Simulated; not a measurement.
# TeAs2: a trial structure relaxed, part 2 of 3

Where does TeAs2 go from the start given, random cell with space group P4_2/mmc (No. 131)?

DFT PBE, scalar-relativistic, plane waves, PAW.

## Step 3: Relaxing cell and atoms

Contents of input.yaml:

```yaml
crystal:
  lattice:
    - [5.1961888348, 0.0, 0.0]
    - [0.0, 5.1961888348, 0.0]
    - [0.0, 0.0, 6.2778183897]
  atoms:
    - { symbol: Te, position: [0.0, 0.0, 0.0] }
    - { symbol: Te, position: [0.0, 0.0, 0.5] }
    - { symbol: As, position: [0.5, 0.2686474075, 0.0] }
    - { symbol: As, position: [0.5, 0.7313525925, 0.0] }
    - { symbol: As, position: [0.2686474075, 0.5, 0.5] }
    - { symbol: As, position: [0.7313525925, 0.5, 0.5] }
basis:
  ecutwfc: 420
kpoints:
  mp_grid: { grid: [8, 8, 6] }
hamiltonian:
  xc: pbe
scf:
  occupations: { method: gaussian, width: 0.1 }
output:
  forces: true
  stress: true
  eigenvalues: true
relax:
  adjacent_minimum: "off"
  f_tol: 0.01
  max_steps: 80
  cell: { stress_tol: 0.05 }
```

The run is started by

```console
> dft run input.yaml --threads 1 --pin off --max-ram 2560MiB --backend cpu --events-out ev --progress --plain --runs-dir out
```

Log:

```text
Warning: RAYON_NUM_THREADS=1 ignored (pool sized by the plan → 1); use --threads N
Engine: dft, aarch64-unknown-linux-gnu
Pseudopotentials: kind: paw
Pseudopotential: Te, paw, valence charge 16, recommended cutoff 420 eV (normal), Te.paw
Pseudopotential: As, paw, valence charge 15, recommended cutoff 420 eV (normal), As.paw
Functional definition: PBE
  parameter kappa = 0.804
  parameter beta = 0.06672455060314922
  exchange = pbe_x(kappa = kappa, mu = beta*pi^2/3)
  correlation = pbe_c(beta = beta)
Crystal: 6 atoms, lattice volume = 169.503 Å³
Basis set: ecut = 420 eV, 3333 PW (Γ), exchange–correlation on 72×72×90 points (8 copies of the dense FFT grid, shifted against one another)
Bands: 56, of which v1, the nominal top of the filled ones, is band 46 counted from 1 (45 counted from 0)
Symmetry: 16 space group operations
Space group: P42/mmc (ITA 131), of the structure as read, at distance tolerance 5.5e-5 Å
k-points: 60 of 384
Non-local potential: Te, projectors of the file, l = 0: 2, l = 1: 2, l = 2: 2, l = 3: 2
Non-local potential: As, projectors of the file, l = 0: 2, l = 1: 2, l = 2: 3, l = 3: 1
PAW form: soft (Blöchl's): semilocal exchange-correlation on the pseudo side does not see the compensation charge
PAW one-centre angular grid: Te, 590 points (default); XC on 64 Gauss nodes
PAW one-centre angular grid: As, 590 points (default); XC on 64 Gauss nodes
Initial density: superposition of atomic densities (neutral atoms: chi_scale 0, normalization atom), corrected by the library's trained network
Initial wavefunctions: pseudopotential atomic-orbital guess
Functional: x = pbe(κ = 0.804, μ = 0.2195149727645171), c = pbe(β = 0.06672455060314922)
SCF iter   1: F=—  HF=-33381.437804 eV  |F-HF|=—  |Δ(HF+E_count)|=         —  Δρ=3.90e-3  dr2=6.87e-2  ethr=1.77e-3  ⟨swp⟩=7.6  Hψ=13303  notcnv=0  defer=3
preconditioner: auto → LDOS  [metal: Δε(μ)=0.014 eV  Ē_g=8.710 eV  σ=0.100 eV  W_gap=0.08  n_scr=40 (ndim 8)  ℏωp=16.1 eV  f_vac=0.061  D(μ)=3.27/eV (n_scr^D=18)  β→1.0]
SCF iter   2: F=—  HF=-33381.424912 eV  |F-HF|=—  |Δ(HF+E_count)|=   1.29e-2  Δρ=9.35e-4  dr2=1.59e-3  ethr=7.46e-5  ⟨swp⟩=2.0  Hψ=4641  notcnv=0  defer=156
SCF iter   3: F=—  HF=-33381.424679 eV  |F-HF|=—  |Δ(HF+E_count)|=   2.33e-4  Δρ=3.57e-4  dr2=4.49e-4  ethr=1.73e-6  ⟨swp⟩=2.0  Hψ=5330  notcnv=0  defer=156
SCF iter   4: F=—  HF=-33381.424308 eV  |F-HF|=—  |Δ(HF+E_count)|=   3.71e-4  Δρ=1.43e-4  dr2=5.90e-5  ethr=4.88e-7  ⟨swp⟩=2.0  Hψ=5302  notcnv=0  defer=156
SCF iter   5: F=—  HF=-33381.424265 eV  |F-HF|=—  |Δ(HF+E_count)|=   4.29e-5  Δρ=3.17e-5  dr2=2.70e-6  ethr=6.41e-8  ⟨swp⟩=2.0  Hψ=5303  notcnv=0  defer=156
SCF iter   6: F=—  HF=-33381.424264 eV  |F-HF|=—  |Δ(HF+E_count)|=   9.19e-7  Δρ=9.63e-6  dr2=3.30e-7  ethr=2.94e-9  ⟨swp⟩=2.0  Hψ=5315  notcnv=0  defer=156
SCF iter   7: F=-33381.424264 eV  HF=-33381.424264 eV  |F-HF|=1.35e-9  |Δ(HF+E_count)|=   7.48e-8  Δρ=1.40e-6  dr2=2.97e-9  ethr=1.09e-10  ⟨swp⟩=10.6  Hψ=15320  notcnv=0
SCF 1 converged in 7 iterations: F = -33381.424264 eV  dr2 = 2.97e-9
relax step   1: F+E_penalty+E_count = -33381.42426438 eV  Δ(F+E_penalty+E_count) = +0.000e0 eV  max|allowed force component| = 2.887e-1 eV/Å  Δτ_max = 0.0000 Å  P = +0.039 GPa  Ω = 169.503 Å³  (7 SCF iters, dr2 threshold 1.00e-7 eV, accepted)
Crystal: 6 atoms, lattice volume = 168.259 Å³
Basis set: ecut = 420 eV, 3317 PW (Γ), exchange–correlation on 72×72×90 points (8 copies of the dense FFT grid, shifted against one another)
Initial density: handed on by an earlier stage of this run
Initial wavefunctions: those handed on with the density
iter 1 solved again at ethr=7.27e-7 eV; its pass at ethr=3.10e-3 eV (dr2=6.68e-4 eV) is discarded
SCF iter   1: F=—  HF=-33381.437399 eV  |F-HF|=—  |Δ(HF+E_count)|=         —  Δρ=7.71e-4  dr2=6.58e-4  ethr=7.27e-7  ⟨swp⟩=2.5  Hψ=14909  notcnv=0
preconditioner: auto → LDOS  [metal: Δε(μ)=0.016 eV  Ē_g=8.733 eV  σ=0.100 eV  W_gap=0.09  n_scr=40 (ndim 8)  ℏωp=16.2 eV  f_vac=0.061  D(μ)=3.45/eV (n_scr^D=18)  β→1.0]
SCF iter   2: F=—  HF=-33381.437376 eV  |F-HF|=—  |Δ(HF+E_count)|=   2.32e-5  Δρ=1.36e-4  dr2=2.27e-5  ethr=7.15e-7  ⟨swp⟩=2.0  Hψ=4257  notcnv=0
SCF iter   3: F=—  HF=-33381.437360 eV  |F-HF|=—  |Δ(HF+E_count)|=   1.62e-5  Δρ=4.67e-5  dr2=8.24e-6  ethr=2.46e-8  ⟨swp⟩=2.0  Hψ=5546  notcnv=0
SCF iter   4: F=-33381.437355 eV  HF=-33381.437355 eV  |F-HF|=6.74e-8  |Δ(HF+E_count)|=   4.42e-6  Δρ=1.01e-5  dr2=2.25e-7  ethr=6.52e-10  ⟨swp⟩=4.6  Hψ=14839  notcnv=0
SCF 2 converged in 4 iterations: F = -33381.437355 eV  dr2 = 2.25e-7
relax step   2: F+E_penalty+E_count = -33381.43735524 eV  Δ(F+E_penalty+E_count) = -1.309e-2 eV  max|allowed force component| = 1.650e-1 eV/Å  Δτ_max = 0.0146 Å  P = +0.188 GPa  Ω = 168.259 Å³  energy of the carried Pulay correction = +1.646e-4 eV  (4 SCF iters, dr2 threshold 6.00e-7 eV, accepted)
Crystal: 6 atoms, lattice volume = 167.282 Å³
Basis set: ecut = 420 eV, 3285 PW (Γ), exchange–correlation on 72×72×90 points (8 copies of the dense FFT grid, shifted against one another)
iter 1 solved again at ethr=5.70e-6 eV; its pass at ethr=3.10e-3 eV (dr2=5.25e-3 eV) is discarded
SCF iter   1: F=—  HF=-33381.452920 eV  |F-HF|=—  |Δ(HF+E_count)|=         —  Δρ=1.74e-3  dr2=5.07e-3  ethr=5.70e-6  ⟨swp⟩=2.0  Hψ=15986  notcnv=0
preconditioner: auto → LDOS  [metal: Δε(μ)=0.011 eV  Ē_g=8.726 eV  σ=0.100 eV  W_gap=0.06  n_scr=40 (ndim 8)  ℏωp=16.2 eV  f_vac=0.060  D(μ)=3.67/eV (n_scr^D=26)  β→1.0]
SCF iter   2: F=—  HF=-33381.451994 eV  |F-HF|=—  |Δ(HF+E_count)|=   9.26e-4  Δρ=4.61e-4  dr2=2.08e-4  ethr=5.51e-6  ⟨swp⟩=2.0  Hψ=4288  notcnv=0
SCF iter   3: F=—  HF=-33381.452069 eV  |F-HF|=—  |Δ(HF+E_count)|=   7.48e-5  Δρ=1.49e-4  dr2=5.96e-5  ethr=2.26e-7  ⟨swp⟩=2.0  Hψ=5554  notcnv=0
SCF iter   4: F=—  HF=-33381.452018 eV  |F-HF|=—  |Δ(HF+E_count)|=   5.07e-5  Δρ=6.84e-5  dr2=1.35e-5  ethr=6.48e-8  ⟨swp⟩=2.0  Hψ=5530  notcnv=0
SCF iter   5: F=—  HF=-33381.452013 eV  |F-HF|=—  |Δ(HF+E_count)|=   5.14e-6  Δρ=1.64e-5  dr2=7.79e-7  ethr=1.47e-8  ⟨swp⟩=2.2  Hψ=4921  notcnv=0
SCF iter   6: F=-33381.452013 eV  HF=-33381.452013 eV  |F-HF|=3.27e-8  |Δ(HF+E_count)|=   4.97e-7  Δρ=3.26e-6  dr2=3.10e-8  ethr=6.52e-10  ⟨swp⟩=6.4  Hψ=13692  notcnv=0
SCF 3 converged in 6 iterations: F = -33381.452013 eV  dr2 = 3.10e-8
relax step   3: F+E_penalty+E_count = -33381.45201254 eV  Δ(F+E_penalty+E_count) = -1.466e-2 eV  max|allowed force component| = 4.172e-2 eV/Å  Δτ_max = 0.0226 Å  P = -0.094 GPa  Ω = 167.282 Å³  energy of the carried Pulay correction = +2.945e-4 eV  (6 SCF iters, dr2 threshold 6.00e-7 eV, accepted)
[... from here on, the SCF cycles and remarks between the steps are left out ...]
relax step   4: F+E_penalty+E_count = -33381.44549611 eV  Δ(F+E_penalty+E_count) = +6.516e-3 eV  max|allowed force component| = 1.206e-1 eV/Å  Δτ_max = 0.0353 Å  P = +0.877 GPa  Ω = 161.437 Å³  energy of the carried Pulay correction = +1.088e-3 eV  (6 SCF iters, dr2 threshold 4.76e-7 eV, rejected (line search))
relax step   5: F+E_penalty+E_count = -33381.45952646 eV  Δ(F+E_penalty+E_count) = -7.514e-3 eV  max|allowed force component| = 5.410e-2 eV/Å  Δτ_max = 0.0196 Å  P = -0.070 GPa  Ω = 165.643 Å³  energy of the carried Pulay correction = +5.143e-4 eV  (9 SCF iters, accepted)
relax step   6: F+E_penalty+E_count = -33381.46485168 eV  Δ(F+E_penalty+E_count) = -5.325e-3 eV  max|allowed force component| = 1.187e-1 eV/Å  Δτ_max = 0.0182 Å  P = +0.041 GPa  Ω = 164.773 Å³  energy of the carried Pulay correction = +6.319e-4 eV  (5 SCF iters, dr2 threshold 1.83e-7 eV, accepted)
relax step   7: F+E_penalty+E_count = -33381.47197644 eV  Δ(F+E_penalty+E_count) = -7.125e-3 eV  max|allowed force component| = 1.400e-1 eV/Å  Δτ_max = 0.0281 Å  P = +0.587 GPa  Ω = 162.995 Å³  energy of the carried Pulay correction = +8.740e-4 eV  (6 SCF iters, dr2 threshold 6.00e-7 eV, accepted)
relax step   8: F+E_penalty+E_count = -33381.53514605 eV  Δ(F+E_penalty+E_count) = -6.317e-2 eV  max|allowed force component| = 4.488e-1 eV/Å  Δτ_max = 0.0697 Å  P = +2.286 GPa  Ω = 161.598 Å³  energy of the carried Pulay correction = +1.066e-3 eV  (6 SCF iters, dr2 threshold 6.00e-7 eV, accepted)
relax step   9: F+E_penalty+E_count = -33380.96149064 eV  Δ(F+E_penalty+E_count) = +5.737e-1 eV  max|allowed force component| = 3.169e0 eV/Å  Δτ_max = 0.1900 Å  P = +10.370 GPa  Ω = 160.765 Å³  energy of the carried Pulay correction = +1.181e-3 eV  (6 SCF iters, dr2 threshold 6.00e-7 eV, rejected (line search))
relax step  10: F+E_penalty+E_count = -33381.76058699 eV  Δ(F+E_penalty+E_count) = -2.254e-1 eV  max|allowed force component| = 4.552e-1 eV/Å  Δτ_max = 0.0700 Å  P = +1.349 GPa  Ω = 169.580 Å³  energy of the carried Pulay correction = -1.008e-5 eV  (9 SCF iters, accepted)
relax step  11: F+E_penalty+E_count = -33381.80774998 eV  Δ(F+E_penalty+E_count) = -4.716e-2 eV  max|allowed force component| = 1.039e0 eV/Å  Δτ_max = 0.0974 Å  P = +2.137 GPa  Ω = 179.846 Å³  energy of the carried Pulay correction = -1.322e-3 eV  (6 SCF iters, dr2 threshold 6.00e-7 eV, accepted)
relax step  12: F+E_penalty+E_count = -33381.88139878 eV  Δ(F+E_penalty+E_count) = -7.365e-2 eV  max|allowed force component| = 7.915e-2 eV/Å  Δτ_max = 0.0290 Å  P = -0.578 GPa  Ω = 186.302 Å³  energy of the carried Pulay correction = -2.108e-3 eV  (5 SCF iters, dr2 threshold 6.00e-7 eV, accepted)
relax step  13: F+E_penalty+E_count = -33381.88769557 eV  Δ(F+E_penalty+E_count) = -6.297e-3 eV  max|allowed force component| = 1.825e-3 eV/Å  Δτ_max = 0.0017 Å  P = -0.012 GPa  Ω = 183.060 Å³  energy of the carried Pulay correction = -1.717e-3 eV  (4 SCF iters, dr2 threshold 6.00e-7 eV, accepted)
relax step  14: F+E_penalty+E_count = -33381.88776919 eV  Δ(F+E_penalty+E_count) = -7.362e-5 eV  max|allowed force component| = 3.179e-4 eV/Å  Δτ_max = 0.0007 Å  P = +0.004 GPa  Ω = 183.035 Å³  energy of the carried Pulay correction = -1.714e-3 eV  (4 SCF iters, dr2 threshold 1.25e-8 eV, accepted)
Basis set: ecut = 420 eV, 3545 PW (Γ), exchange–correlation on 80×80×90 points (8 copies of the dense FFT grid, shifted against one another)
Initial wavefunctions: pseudopotential atomic-orbital guess (no wavefunctions were taken with the density)
iter 1 solved again at ethr=1.22e-7 eV; its pass at ethr=3.10e-3 eV (dr2=1.12e-4 eV) is discarded
SCF iter   1: F=—  HF=-33381.888375 eV  |F-HF|=—  |Δ(HF+E_count)|=         —  Δρ=2.38e-4  dr2=3.92e-6  ethr=1.22e-7  ⟨swp⟩=3.6  Hψ=20946  notcnv=0
SCF iter   2: F=—  HF=-33381.890328 eV  |F-HF|=—  |Δ(HF+E_count)|=   1.95e-3  Δρ=1.53e-5  dr2=3.23e-7  ethr=4.26e-9  ⟨swp⟩=2.0  Hψ=6140  notcnv=0
SCF iter   3: F=—  HF=-33381.890327 eV  |F-HF|=—  |Δ(HF+E_count)|=   1.21e-6  Δρ=6.82e-6  dr2=6.06e-8  ethr=3.52e-10  ⟨swp⟩=2.0  Hψ=6140  notcnv=0
SCF iter   4: F=—  HF=-33381.890328 eV  |F-HF|=—  |Δ(HF+E_count)|=   6.97e-7  Δρ=1.73e-6  dr2=5.12e-9  ethr=6.59e-11  ⟨swp⟩=2.0  Hψ=5538  notcnv=0
SCF iter   5: F=—  HF=-33381.890328 eV  |F-HF|=—  |Δ(HF+E_count)|=   3.78e-8  Δρ=3.49e-7  dr2=3.86e-10  ethr=5.57e-12  ⟨swp⟩=2.0  Hψ=6136  notcnv=0
SCF iter   6: F=-33381.890328 eV  HF=-33381.890328 eV  |F-HF|=7.28e-12  |Δ(HF+E_count)|=  4.37e-10  Δρ=8.42e-8  dr2=1.56e-11  ethr=1.00e-12  ⟨swp⟩=6.0  Hψ=13463  notcnv=0
SCF 15 converged in 6 iterations: F = -33381.890328 eV  dr2 = 1.56e-11
relax step  15: F+E_penalty+E_count = -33381.89032794 eV  Δ(F+E_penalty+E_count) = -2.559e-3 eV  max|allowed force component| = 2.010e-4 eV/Å  Δτ_max = 0.0000 Å  P = +0.020 GPa  Ω = 183.035 Å³  stress off target by 3.16e-2 GPa  SCF on the basis re-selected at this cell (its energy is not comparable with the rows above)  (6 SCF iters)
basis re-selected at this cell: Δ(F+E_penalty+E_count) = -2.559e-3 eV, ΔP = +0.015 GPa vs the last step (what re-selecting the basis moved, of the pressure what is left beyond the Pulay correction that the steps carried, after the strain that the cell walked since its last selection, with what the two solves' SCF thresholds leave and, on support functions, any second-order correction that the steps lacked; it is no measure of the basis error at this ecutwfc). The dense FFT grid was sized anew with the basis: this SCF ran on 40×40×45 points, the steps before it on 36×36×45, so part of this shift can come from that change (see relax.cell in the input reference). This SCF's stress stands 3.16e-2 GPa from its target on what of the cell is left free (relax.cell.stress_tol is 5.00e-2 GPa) and its largest allowed force component is 2.01e-4 eV/Å (relax.f_tol is 1.00e-2 eV/Å): within both
SCF converged after 6 iterations
Free energy (F): -33381.890328 eV
Harris-Foulkes:  -33381.890328 eV  (|F-HF|=7.28e-12)
Internal energy: -33381.880066 eV  (E = F + TS)
E sigma→0 (E₀):  -33381.885197 eV
Entropy (-TS):   -0.010262 eV (-1.710 meV/atom)
Fermi energy:    7.221914 eV
--- Per-component energies (eV) ---
  E_band       = -1686.894445
  E_kinetic    = 764.881376
  E_local      = -10875.013107  (includes V_loc(G=0)·N_el)
  E_nonlocal   = -3305.011405
  E_hartree    = 6036.066676
  E_xc         = -561.591094
  E_vxc        = -519.535055  (∫ρ·V_xc dr)
  E_paw        = -16660.789419  (= ΣΔE_a)
  E_vpaw       = 175.650793  (= ΣTr[D̂ρ^β])
  E_aug_tail   = -0.000368  (compensation charges beyond the density's cutoff)
  E_ewald      = -8780.422725
  E_smearing   = -0.010262  (= −TS)
  E_closure    = 0.000000  (closes the sum)
  Σ components = -33381.890328   (vs F -33381.890328, Δ=0.00e0)
--- Forces (eV/Å), atoms counted from 1 ---
  atom   1  Te     0.00000000     0.00000000     0.00000000
  atom   2  Te     0.00000000    -0.00000000     0.00000000
  atom   3  As    -0.00000000    -0.00020100     0.00000000
  atom   4  As     0.00000000     0.00020100     0.00000000
  atom   5  As    -0.00020100     0.00000000     0.00000000
  atom   6  As     0.00020100    -0.00000000     0.00000000
  max |Σ_I F_I| component: 1.39e-17 eV/Å
--- Stress (GPa, compression-positive) ---
        0.031591      -0.000000       0.000000
       -0.000000       0.031591       0.000000
        0.000000       0.000000      -0.004281
  P = ⅓ Tr σ = 0.0196 GPa (0.196 kbar)
--- Band table (eV; the first three rows and the last of 60) ---
  k-point 0: bands = ["-30.1895", "-30.1440", "-30.1440", "-30.1110", "-30.0347", "-30.0319", "-30.0272", "-30.0272", "-30.0082", "-29.9761", "-28.5456", "-28.5452", "-28.4932", "-28.4932", "-28.4889", "-28.4889", "-28.4848", "-28.4848", "-28.4818", "-28.4801", "-28.4800", "-28.4799", "-28.4484", "-28.4466", "-28.4190", "-28.4187", "-28.3749", "-28.3749", "-28.3252", "-28.3252", "-6.5029", "-5.2927", "-3.4251", "-1.7347", "-1.0104", "-1.0104", "1.6454", "2.0532", "2.0532", "3.0198", "3.9867", "4.9794", "6.1442", "6.1442", "6.3192", "6.8339", "7.9559", "7.9559", "8.2462", "10.6441", "10.6441", "11.0685", "12.1171", "12.2838", "12.4810", "12.4810"]
  k-point 1: bands = ["-30.1833", "-30.1435", "-30.1435", "-30.1150", "-30.0345", "-30.0321", "-30.0277", "-30.0277", "-30.0070", "-29.9795", "-28.5455", "-28.5453", "-28.4932", "-28.4932", "-28.4889", "-28.4889", "-28.4848", "-28.4848", "-28.4817", "-28.4801", "-28.4801", "-28.4799", "-28.4482", "-28.4467", "-28.4190", "-28.4187", "-28.3749", "-28.3749", "-28.3252", "-28.3252", "-6.4324", "-5.3842", "-3.3642", "-1.9863", "-0.9998", "-0.9998", "2.0362", "2.0362", "2.1133", "3.0159", "3.8170", "5.3316", "6.0556", "6.0556", "6.2005", "6.9068", "8.0413", "8.0413", "8.1185", "10.0344", "10.6216", "10.6216", "12.1370", "12.4317", "12.7675", "12.7675"]
  k-point 2: bands = ["-30.1668", "-30.1424", "-30.1424", "-30.1270", "-30.0340", "-30.0326", "-30.0288", "-30.0288", "-30.0034", "-29.9879", "-28.5455", "-28.5453", "-28.4932", "-28.4932", "-28.4889", "-28.4889", "-28.4848", "-28.4848", "-28.4814", "-28.4805", "-28.4801", "-28.4800", "-28.4479", "-28.4470", "-28.4189", "-28.4188", "-28.3749", "-28.3749", "-28.3252", "-28.3252", "-6.2325", "-5.6274", "-3.1818", "-2.4577", "-0.9781", "-0.9781", "2.0012", "2.0012", "2.9075", "3.0150", "3.9290", "5.8115", "5.9156", "5.9156", "6.0048", "7.1172", "7.8044", "8.1232", "8.1232", "8.2726", "10.7524", "10.7524", "12.1594", "13.1891", "13.2526", "13.2526"]
  k-point 59: bands = ["-30.1456", "-30.1456", "-30.1418", "-30.1418", "-30.0337", "-30.0337", "-30.0294", "-30.0294", "-29.9968", "-29.9968", "-28.5389", "-28.5389", "-28.4906", "-28.4906", "-28.4888", "-28.4888", "-28.4846", "-28.4846", "-28.4812", "-28.4812", "-28.4788", "-28.4788", "-28.4454", "-28.4454", "-28.4210", "-28.4210", "-28.3770", "-28.3770", "-28.3328", "-28.3328", "-4.9398", "-4.9398", "-4.4182", "-4.4182", "-1.9263", "-1.9263", "3.3062", "3.3062", "5.5171", "5.5171", "5.7689", "5.7689", "6.3735", "6.3735", "6.7530", "6.7530", "6.7758", "6.7758", "7.4192", "7.4192", "9.6522", "9.6522", "9.9763", "9.9763", "12.8883", "12.8883"]
--- Relaxed structure (14 steps of the walk, 12 accepted, 1 SCFs on fresh bases) ---
  F+E_penalty+E_count = -33381.89032794 eV   max|allowed force component| = 2.010e-4 eV/Å   (the final SCF, on the basis selected at the relaxed cell)
  cell:  # Å, volume = 183.0348 Å³
    - [5.506769109641199, -1.4240211531890978e-33, 0.0]
    - [-1.4240211531890978e-33, 5.506769109641199, 0.0]
    - [0.0, 0.0, 6.035869167162897]
  atoms:
    - { symbol: Te, position: [-5.00768023775132e-19, -4.451271322445629e-19, 0.0] }
    - { symbol: Te, position: [-5.007680237751355e-19, -4.451271322445632e-19, 0.49999999999999994] }
    - { symbol: As, position: [0.5, 0.2092284330696986, 0.0] }
    - { symbol: As, position: [0.5, 0.7907715669303014, 0.0] }
    - { symbol: As, position: [0.2092284330696986, 0.5, 0.49999999999999994] }
    - { symbol: As, position: [0.7907715669303014, 0.5, 0.49999999999999994] }
```

Wall time 9.6 min (1 thread of Arm Neoverse V1, shared host); peak memory 0.7 GiB.

Step by step:

```csv
step,energy from step 1 (eV/cell),largest force component (eV/Å),pressure (GPa),volume (Å³)
1,0.0000,0.2887,0.04,169.50
2,-0.0131,0.1650,0.19,168.26
3,-0.0277,0.0417,-0.09,167.28
4,-0.0212,0.1206,0.88,161.44
5,-0.0353,0.0541,-0.07,165.64
6,-0.0406,0.1187,0.04,164.77
7,-0.0477,0.1400,0.59,162.99
8,-0.1109,0.4488,2.29,161.60
9,0.4628,3.1687,10.37,160.77
10,-0.3363,0.4552,1.35,169.58
11,-0.3835,1.0386,2.14,179.85
12,-0.4571,0.0791,-0.58,186.30
13,-0.4634,0.0018,-0.01,183.06
14,-0.4635,0.0003,0.00,183.03
15,-0.4661,0.0002,0.02,183.03
```

Step 1 is the start. Step 15 repeats the geometry before it on a plane-wave basis chosen anew for that cell, so its energy need not be comparable with the rows above. Steps 4, 9 were tried and not accepted.

|  | before | after | change |
| --- | --- | --- | --- |
| a (Å) | 5.196 | 5.507 | +6.0 % |
| b (Å) | 5.196 | 5.507 | +6.0 % |
| c (Å) | 6.278 | 6.036 | -3.9 % |
| volume (Å³/atom) | 28.25 | 30.51 | +8.0 % |
| shortest distance (Å) | 2.404 | 2.304 | -4.2 % |
| space group (0.01 Å) | P4_2/mmc | P4_2/mmc | same |

Forces and stress were held to the start's 16 operations: a distortion of lower symmetry was not tested.

(Continued in part 3 of 3.)
